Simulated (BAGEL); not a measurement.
# Si2H5OF (SMILES O[SiH](F)[SiH3]) at RI-MP2/6-31G(d) (density fitting with qzvpp-jkfit, spherical functions)

Aim: the energy change on altering one bond length of Si2H5OF at RI-MP2/6-31G* (density fitting with qzvpp-jkfit, spherical functions), from 2 runs. 

Program for the calculation: BAGEL 1.2.2.

5 further runs of the same task are left out: 2 that didn't finish, 3 set aside as unsound or not needed. Runs told in other sessions of the task aren't counted.

### Step 1. Starting point

Si2H5OF has 9 atoms, charge 0, and is taken as a singlet. As SMILES, `O[SiH](F)[SiH3]`. Geometry: relaxed at PBE0-D4/def2-TZVP. This is one conformer, not always the lowest.

Bond lengths: O1–Si2 1.636 Å, Si2–F3 1.603 Å, Si2–Si4 2.339 Å, O1–H5 0.959 Å, Si2–H6 1.488 Å, Si4–H7 1.487 Å, Si4–H8 1.487 Å, Si4–H9 1.486 Å. Some angles: O1–Si2–F3 110.2°, O1–Si2–Si4 106.9°, F3–Si2–Si4 109.3°, O1–Si2–H6 110.6°, F3–Si2–H6 105.0°, Si4–Si2–H6 114.9°, Si2–O1–H5 118.9°, Si2–Si4–H7 109.6°, Si2–Si4–H8 109.5°, Si2–Si4–H9 110.3°.

### Step 2. A single-point energy at RI-MP2/6-31G(d) (density fitting with qzvpp-jkfit, spherical functions)

Input file input.json:

```json
{ "bagel" : [

{
  "title" : "molecule",
  "basis" : "6-31gs.json",
  "df_basis" : "qzvpp-jkfit",
  "angstrom" : true,
  "geometry" : [
    { "atom" : "O", "xyz" : [      -0.392500,      -0.610800,       1.768100 ] },
    { "atom" : "Si", "xyz" : [      -0.831500,      -0.160600,       0.257700 ] },
    { "atom" : "F", "xyz" : [      -1.775600,       1.133800,       0.319400 ] },
    { "atom" : "Si", "xyz" : [       1.135000,       0.371100,      -0.891700 ] },
    { "atom" : "H", "xyz" : [      -1.050500,      -1.005600,       2.343000 ] },
    { "atom" : "H", "xyz" : [      -1.664600,      -1.215400,      -0.380600 ] },
    { "atom" : "H", "xyz" : [       0.798700,       0.860600,      -2.255200 ] },
    { "atom" : "H", "xyz" : [       1.981700,      -0.845200,      -1.013900 ] },
    { "atom" : "H", "xyz" : [       1.887800,       1.425600,      -0.163800 ] }
  ]
},

{
  "title" : "hf",
  "charge" : 0
},

{
  "title" : "mp2",
  "charge" : 0,
  "ncore" : 12
}

]}
```

The basis set 6-31G* is read from a file made from the Basis Set Exchange's data (not shown).

Started as:

```sh
$ BAGEL_NUM_THREADS=1 BAGEL input.json > input.out
```

The log of the run:

```text
* using 1 threads per process

  ===============================================================
  ===============================================================

  *** Geometry ***

  { "atom" : "O", "xyz" : [     -0.741718,     -1.154245,      3.341225 ] },
  { "atom" : "Si", "xyz" : [     -1.571307,     -0.303490,      0.486982 ] },
  { "atom" : "F", "xyz" : [     -3.355398,      2.142571,      0.603579 ] },
  { "atom" : "Si", "xyz" : [      2.144839,      0.701277,     -1.685069 ] },
  { "atom" : "H", "xyz" : [     -1.985157,     -1.900309,      4.427628 ] },
  { "atom" : "H", "xyz" : [     -3.145638,     -2.296773,     -0.719230 ] },
  { "atom" : "H", "xyz" : [      1.509324,      1.626298,     -4.261710 ] },
  { "atom" : "H", "xyz" : [      3.744870,     -1.597197,     -1.915993 ] },
  { "atom" : "H", "xyz" : [      3.567425,      2.693994,     -0.309537 ] },

  Number of auxiliary basis functions:      500

  Since a DF basis is specified, we compute 2- and 3-index integrals:
    o Being stored without compression. Storage requirement is 0.022 GB

  Number of basis functions:       74
  Number of electrons      :       50

    * METHOD: MOLECULE                             0.22

  *** RHF ***

  === Nuclear Repulsion ===
   227.8364539957

      * DIIS with orbital gradients will be used.

  === RHF iteration (6-31gs.json) ===
      0       -754.88203104          0.02399205           0.06
      1       -755.04522302          0.01516056           0.06
      2       -755.13533237          0.00141644           0.06
      3       -755.13676940          0.00019901           0.06
      4       -755.13679957          0.00008109           0.06
      5       -755.13680336          0.00002137           0.06
      6       -755.13680377          0.00000436           0.06
      7       -755.13680379          0.00000100           0.06
      8       -755.13680379          0.00000030           0.06
      9       -755.13680379          0.00000011           0.06
     10       -755.13680379          0.00000004           0.06
     11       -755.13680379          0.00000001           0.06
    * SCF iteration converged.

    * Permanent dipole moment:
           (    0.194874,     0.628771,    -0.118765) a.u.

    * METHOD: HF                                   0.84

  *** RHF ***

  === Nuclear Repulsion ===
   227.8364539957

      * DIIS with orbital gradients will be used.

  === RHF iteration (6-31gs.json) ===
      0       -755.13680379          0.00000000           0.06
    * SCF iteration converged.

    * Permanent dipole moment:
           (    0.194874,     0.628771,    -0.118765) a.u.

  === DF-MP2 calculation ===

    * freezing 12 orbitals
    * 3-index integral transformation done
    * assembly done

      MP2 correlation energy:   -0.5060540840      0.03

      MP2 total energy:       -755.6428578742

    * METHOD: MP2                                  0.16

  ===============================================================
```

Run time: 1.4 s. Hardware: 1 thread of Arm Neoverse V2, shared host; peak memory 0.11 GiB.

### Step 3. The distorted shape at the same level

Input file mp2.json:

```json
{ "bagel" : [

{
  "title" : "molecule",
  "basis" : "6-31gs.json",
  "df_basis" : "qzvpp-jkfit",
  "angstrom" : true,
  "geometry" : [
    { "atom" : "O", "xyz" : [   -0.505408,   -0.768958,    1.658927 ] },
    { "atom" : "Si", "xyz" : [   -0.944408,   -0.318758,    0.148527 ] },
    { "atom" : "F", "xyz" : [   -1.888508,    0.975642,    0.210227 ] },
    { "atom" : "Si", "xyz" : [    1.022092,    0.212942,   -1.000873 ] },
    { "atom" : "H", "xyz" : [   -1.163408,   -1.163758,    2.233827 ] },
    { "atom" : "H", "xyz" : [   -1.777508,   -1.373558,   -0.489773 ] },
    { "atom" : "H", "xyz" : [    0.685792,    0.702442,   -2.364373 ] },
    { "atom" : "H", "xyz" : [    1.868792,   -1.003358,   -1.123073 ] },
    { "atom" : "H", "xyz" : [    1.887800,    1.425600,   -0.163800 ] }
  ]
},
{
  "title" : "hf"
},
{
  "title" : "mp2",
  "ncore" : 12
}

]}
```

The basis set 6-31G* is read from a file made from the Basis Set Exchange's data (not shown).

Started as:

```sh
$ BAGEL_NUM_THREADS=1 BAGEL mp2.json > mp2.out
```

The log of the run:

```text
* using 1 threads per process

  ===============================================================
  ===============================================================

  *** Geometry ***

  { "atom" : "O", "xyz" : [     -0.955083,     -1.453120,      3.134918 ] },
  { "atom" : "Si", "xyz" : [     -1.784672,     -0.602365,      0.280675 ] },
  { "atom" : "F", "xyz" : [     -3.568763,      1.843696,      0.397271 ] },
  { "atom" : "Si", "xyz" : [      1.931474,      0.402402,     -1.891376 ] },
  { "atom" : "H", "xyz" : [     -2.198522,     -2.199184,      4.221321 ] },
  { "atom" : "H", "xyz" : [     -3.359003,     -2.595648,     -0.925537 ] },
  { "atom" : "H", "xyz" : [      1.295959,      1.327423,     -4.468017 ] },
  { "atom" : "H", "xyz" : [      3.531505,     -1.896072,     -2.122300 ] },
  { "atom" : "H", "xyz" : [      3.567425,      2.693994,     -0.309537 ] },

  Number of auxiliary basis functions:      500

  Since a DF basis is specified, we compute 2- and 3-index integrals:
    o Being stored without compression. Storage requirement is 0.022 GB

  Number of basis functions:       74
  Number of electrons      :       50

    * METHOD: MOLECULE                             0.22

  *** RHF ***

  === Nuclear Repulsion ===
   226.9606169806

      * DIIS with orbital gradients will be used.

  === RHF iteration (6-31gs.json) ===
      0       -754.86667062          0.02400438           0.06
      1       -755.02994415          0.01520755           0.06
      2       -755.12067971          0.00140094           0.06
      3       -755.12209588          0.00019612           0.06
      4       -755.12212495          0.00007811           0.05
      5       -755.12212845          0.00002137           0.06
      6       -755.12212884          0.00000478           0.06
      7       -755.12212887          0.00000106           0.06
      8       -755.12212887          0.00000031           0.06
      9       -755.12212887          0.00000010           0.06
     10       -755.12212887          0.00000004           0.06
     11       -755.12212887          0.00000001           0.06
    * SCF iteration converged.

    * Permanent dipole moment:
           (    0.294236,     0.750331,    -0.049285) a.u.

    * METHOD: HF                                   0.81

  *** RHF ***

  === Nuclear Repulsion ===
   226.9606169806

      * DIIS with orbital gradients will be used.

  === RHF iteration (6-31gs.json) ===
      0       -755.12212887          0.00000000           0.05
    * SCF iteration converged.

    * Permanent dipole moment:
           (    0.294237,     0.750331,    -0.049285) a.u.

  === DF-MP2 calculation ===

    * freezing 12 orbitals
    * 3-index integral transformation done
    * assembly done

      MP2 correlation energy:   -0.5078076936      0.03

      MP2 total energy:       -755.6299365663

    * METHOD: MP2                                  0.16

  ===============================================================
```

It took 1.3 s on 1 thread of Arm Neoverse V2, shared host; peak memory 0.11 GiB.

### Step 4. Results

Level: RI-MP2/6-31G* (density fitting with qzvpp-jkfit, spherical functions), 12 core orbitals frozen.

| quantity | value |
| --- | --- |
| first shape: total energy | -755.64286 Eh |
| first shape: correlation energy (12 core orbitals frozen) | -506.1 mEh |
| distorted shape: total energy | -755.62994 Eh |
| distorted shape: correlation energy (12 core orbitals frozen) | -507.8 mEh |
| energy change with the Si4–H9 bond stretched from 1.486 to 1.709 Å | 0.352 eV |

What this shows: With the Si4–H9 bond stretched from 1.486 to 1.709 Å the energy rises by 0.35 eV (33.9 kJ/mol). The first shape isn't relaxed at this level, so the change isn't measured from a minimum.
